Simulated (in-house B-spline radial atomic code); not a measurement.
**Cn: density, ELF and screening along the radius**

The task here is to estimate one member of a computed series from the others.

Method: several methods, spin-polarised, as named in each step; spherical all-electron atom at the radial basis limit. Code: in-house B-spline radial atomic code version 1.

**What is computed**

- element: copernicium (Z = 112)
- charge: 0
- electrons: 112
- configuration: [Rn] 5f14 6d10 7s2
- nucleus: point (non-relativistic runs) or finite (X2C runs)

Outer shells as boxes (Hund's rule):

[Rn] 5f14 6d10 7s2
```
[Rn] core
5f [↑↓][↑↓][↑↓][↑↓][↑↓][↑↓][↑↓]
6d [↑↓][↑↓][↑↓][↑↓][↑↓]
7s [↑↓]
```

Where spins are not typed, each open shell is filled with up spins first.

The first run:

Settings of the run:

```ini
Z = 112
electrons = 112.0
configuration = [Rn] 5f14 6d10 7s2
hamiltonian = nr
method = lda,vwn
spin_polarised = True
```

Command:

```sh
python run_scf.py task.json out
```

One command runs all members of the session, one after another, from task.json.

Steps of the session up to this table: LDA (VWN5), non-rel.; PBE, non-rel.; Hartree-Fock, non-rel.; RPBE, non-rel..

One table of the session follows, with a row left open; its other results are not shown here.

Fields along the radius, from the same record (one point in 4):

| r (bohr) | 4πr²n (1/bohr) | screened charge r·V (e) |
| --- | --- | --- |
| 0.00305 | 60.33 | 109.4 |
| 0.00785 | ? | ? |
| 0.0202 | 142.7 | 97.60 |
| 0.0520 | 205.1 | 81.72 |
| 0.134 | 189.6 | 56.52 |
| 0.345 | 86.09 | 28.44 |
| 0.888 | 29.33 | 8.113 |
| 2.29 | 3.765 | 0.8230 |
| 5.89 | 0.09802 | 0.01239 |

Q: Estimate the row for r (bohr) = 0.00785 from the others.

Worked estimate for «4πr²n (1/bohr)». A straight line through the neighbours (0.00305, 60.33) and (0.0202, 142.7) gives 60.33 + (142.7 − 60.33) × (0.00785 − 0.00305) / (0.0202 − 0.00305) = 83.4; a parabola fitted to 3 rows on both sides gives 86.8.

The run gave: 4πr²n (1/bohr): 140.3; screened charge r·V (e): 105.7. In «4πr²n (1/bohr)» the line misses by -56.9 and the parabola by -53.5. The values bend between the rows more than so simple an estimate can follow.

Cost: 4 timed runs behind this took 0.32 to 0.54 s of wall time each, on one thread (processor not recorded).
